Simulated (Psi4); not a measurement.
# UB3LYP/6-31G(d) (spherical functions) run of BSiH3ClO (SMILES [SiH3]O[B]Cl)

Aim: the vertical ionisation energy of BSiH3ClO at UB3LYP/6-31G* (spherical functions), from 2 runs. 

Program for the calculation: Psi4 1.11.

2 further runs of the same task are left out: 2 set aside as unsound or not needed.

**1. Starting point**

BSiH3ClO: 7 atoms, total charge 0, spin state doublet. SMILES: `[SiH3]O[B]Cl`. The shape is that of a PBE0-D4/def2-TZVP optimisation. This is one conformer, not always the lowest.

Bond lengths: Si1–O2 1.667 Å, O2–B3 1.324 Å, B3–Cl4 1.747 Å, Si1–H5 1.480 Å, Si1–H6 1.482 Å, Si1–H7 1.480 Å. Angles: Si1–O2–B3 133.9°, O2–B3–Cl4 123.5°, O2–Si1–H5 107.1°, O2–Si1–H6 109.9°, O2–Si1–H7 107.2°, H5–Si1–H6 110.9°, H5–Si1–H7 110.6°, H6–Si1–H7 110.9°.

**2. Energy and gradient at UB3LYP/6-31G(d) (spherical functions)**

Contents of run.py:

```python
import numpy as np
from ase.calculators.psi4 import Psi4
from ase import Atoms

atoms = Atoms(['Si', 'O', 'B', 'Cl', 'H', 'H', 'H'], positions=[
    [-0.573000, 0.775400, 0.374800],
    [0.044900, -0.648400, -0.233600],
    [1.256200, -1.042100, -0.596600],
    [1.605000, -2.636800, -1.219100],
    [-1.201300, 0.456800, 1.676100],
    [0.515600, 1.766600, 0.541200],
    [-1.586300, 1.260400, -0.588400],
])
calc = Psi4(atoms=atoms, method='b3lyp', basis='6-31G*', memory='2200MB', num_threads=1, charge=0, multiplicity=2, label='calc', reference='uks')
calc.psi4.set_options({'puream': True, 'e_convergence': 1e-09, 'd_convergence': 1e-08, 'scf_type': 'pk', 'dft_radial_points': 99, 'dft_spherical_points': 590, 'maxiter': 100})
atoms.calc = calc

forces = atoms.get_forces()
print(f'energy: {atoms.get_potential_energy():.6f} eV')
print('forces / eV A^-1')
print(np.round(forces, 5))
```

Command:

```console
$ python run.py
```

calc.dat (excerpt; [...] marks lines left out):

```text
[...]
  Running in c1 symmetry.
[...]
  Nuclear repulsion =  174.532067006571907
[...]
  Multiplicity = 2
[...]
  Nalpha       = 24
  Nbeta        = 23
[...]
    Number of basis functions: 70
[...]
   @UKS iter   1:  -851.45289867746783   -2.86260e-01   8.85759e-03 ADIIS/DIIS
[...]
   @UKS iter  12:  -851.60936067009811   -5.91172e-12   8.43409e-09 DIIS
[...]
   @S^2 Observed:                7.519028747E-01
[...]
    Orbital Energies [Eh]
    ---------------------
    Alpha Occupied:
       1A   -101.525562     2A    -66.164310     3A    -19.187377
       4A     -9.459648     5A     -7.220610     6A     -7.214617
       7A     -7.213555     8A     -6.836124     9A     -5.323765
      10A     -3.683827    11A     -3.680550    12A     -3.680485
      13A     -1.051044    14A     -0.840805    15A     -0.615759
      16A     -0.502447    17A     -0.455911    18A     -0.435315
      19A     -0.434840    20A     -0.361697    21A     -0.360973
      22A     -0.331782    23A     -0.330473    24A     -0.200632
    Alpha Virtual:
      25A     -0.017503    26A      0.000060    27A      0.065314
[...]
  @UKS Final Energy:  -851.60936067009811
   => Energetics <=
    Nuclear Repulsion Energy =            174.5320670065719071
    One-Electron Energy =               -1522.1019083616988610
    Two-Electron Energy =                 546.7883486379031410
    DFT Exchange-Correlation Energy =     -50.8278679528743211
    Empirical Dispersion Energy =           0.0000000000000000
    VV10 Nonlocal Energy =                  0.0000000000000000
    Total Energy =                       -851.6093606700981127
[...]
 Multipole Moments:
 ------------------------------------------------------------------------------------
     Multipole            Electronic (a.u.)      Nuclear  (a.u.)        Total (a.u.)
 ------------------------------------------------------------------------------------
 L = 1.  Multiply by 2.5417464519 to convert [e a0] to [Debye]
 Dipole X            :          4.9061571           -5.3556156           -0.4494585
 Dipole Y            :         -6.8617873            7.6142246            0.7524373
 Dipole Z            :         -3.2995235            3.6447657            0.3452422
 Magnitude           :                                                    0.9420016
[...]
  -Total Gradient:
     Atom            X                  Y                   Z
    ------   -----------------  -----------------  -----------------
       1        0.003386385312    -0.006966698188    -0.003102169672
       2        0.002873612629     0.006919913480     0.001901041250
       3       -0.005756709947    -0.006082599704    -0.001060981111
       4       -0.001613815802     0.008653930912     0.003323116433
       5        0.000452615223    -0.000699722198    -0.000493537320
       6        0.000138263835    -0.001042102893    -0.000391651761
       7        0.000508582893    -0.000780742245    -0.000172501276
[...]
```

On the terminal:

```text
energy: -23173.471055 eV
forces / eV A^-1
[[-0.17413  0.35824  0.15952]
 [-0.14777 -0.35584 -0.09776]
 [ 0.29602  0.31278  0.05456]
 [ 0.08299 -0.445   -0.17088]
 [-0.02327  0.03598  0.02538]
 [-0.00711  0.05359  0.02014]
 [-0.02615  0.04015  0.00887]]
```

Wall time 30 s (1 thread of Intel Xeon Platinum 8259CL at 2.50GHz (Skylake/Cascade Lake), shared host); peak memory 0.91 GiB.

**3. The singlet cation at the same level**

Contents of input.inp:

```
memory 2200 MB

molecule mol {
  1 1
  Si    -0.573000     0.775400     0.374800
  O      0.044900    -0.648400    -0.233600
  B      1.256200    -1.042100    -0.596600
  Cl     1.605000    -2.636800    -1.219100
  H     -1.201300     0.456800     1.676100
  H      0.515600     1.766600     0.541200
  H     -1.586300     1.260400    -0.588400
  units angstrom
  symmetry c1
}

set basis 6-31G*
set puream true
set e_convergence 1e-09
set d_convergence 1e-08
set scf_type pk
set dft_radial_points 99
set dft_spherical_points 590

gradient("b3lyp")
```

Command:

```console
$ psi4 -i input.inp -o input.out -n 1
```

input.out (excerpt; [...] marks lines left out):

```text
[...]
  Running in c1 symmetry.
[...]
  Nuclear repulsion =  174.532067006571907
[...]
  Multiplicity = 1
[...]
  Nalpha       = 23
  Nbeta        = 23
[...]
    Number of basis functions: 70
[...]
   @RKS iter   1:  -851.14303318426198    2.36051e-02   8.69147e-03 DIIS/ADIIS
[...]
   @RKS iter  12:  -851.30778971753318   -2.04636e-12   1.85856e-09 DIIS
[...]
  @RKS Final Energy:  -851.30778971753318
   => Energetics <=
    Nuclear Repulsion Energy =            174.5320670065719071
    One-Electron Energy =               -1511.0014928334571778
    Two-Electron Energy =                 535.6963385022206694
    DFT Exchange-Correlation Energy =     -50.5347023928685388
    Empirical Dispersion Energy =           0.0000000000000000
    VV10 Nonlocal Energy =                  0.0000000000000000
    Total Energy =                       -851.3077897175331827
[...]
 Multipole Moments:
 ------------------------------------------------------------------------------------
     Multipole            Electronic (a.u.)      Nuclear  (a.u.)        Total (a.u.)
 ------------------------------------------------------------------------------------
 L = 1.  Multiply by 2.5417464519 to convert [e a0] to [Debye]
 Dipole X            :          5.9586002           -5.3556156            0.6029846
 Dipole Y            :         -7.0856626            7.6142246            0.5285620
 Dipole Z            :         -3.5723599            3.6447657            0.0724058
 Magnitude           :                                                    0.8051154
[...]
  -Total Gradient:
     Atom            X                  Y                   Z
    ------   -----------------  -----------------  -----------------
       1        0.040843159527    -0.061472708782    -0.028973355812
       2       -0.099873946925     0.019160053605     0.025218115302
       3        0.089973568427     0.074072187181     0.009139341112
       4       -0.020973174105    -0.045945436713    -0.012177461559
       5       -0.003428514982     0.003979611774     0.002619645687
       6       -0.002935184700     0.005816433995     0.002578449898
       7       -0.003617263461     0.004392402134     0.001598835457
[...]
```

It took 23 s on 1 thread of Intel Xeon Platinum 8259CL at 2.50GHz (Skylake/Cascade Lake), shared host; peak memory 0.9 GiB.

**4. Results**

At UB3LYP/6-31G* (spherical functions):

| quantity | value |
| --- | --- |
| doublet BSiH3ClO: total energy | -851.60936 Eh |
| doublet BSiH3ClO: dipole moment | 2.39 D |
| doublet BSiH3ClO: HOMO energy (highest over α and β) | -5.46 eV |
| doublet BSiH3ClO: LUMO energy (lowest over α and β) | -1.63 eV |
| doublet BSiH3ClO: ⟨S²⟩ | 0.752 |
| doublet BSiH3ClO: largest force on an atom | 0.484 eV/Å |
| singlet cation: total energy | -851.30779 Eh |
| singlet cation: HOMO energy | -14.23 eV |
| singlet cation: LUMO energy | -10.72 eV |
| singlet cation: HOMO–LUMO gap | 3.51 eV |
| singlet cation: largest force on an atom | 6.011 eV/Å |
| vertical ionisation energy (to the singlet cation) | 8.206 eV |

In words: Removing an electron at fixed nuclei costs 8.21 eV (792 kJ/mol). The largest force (doublet BSiH3ClO) is 0.48 eV/Å: the shape isn't a stationary point for this species at this level. Only the singlet of the ionised species was computed; a triplet could lie lower.
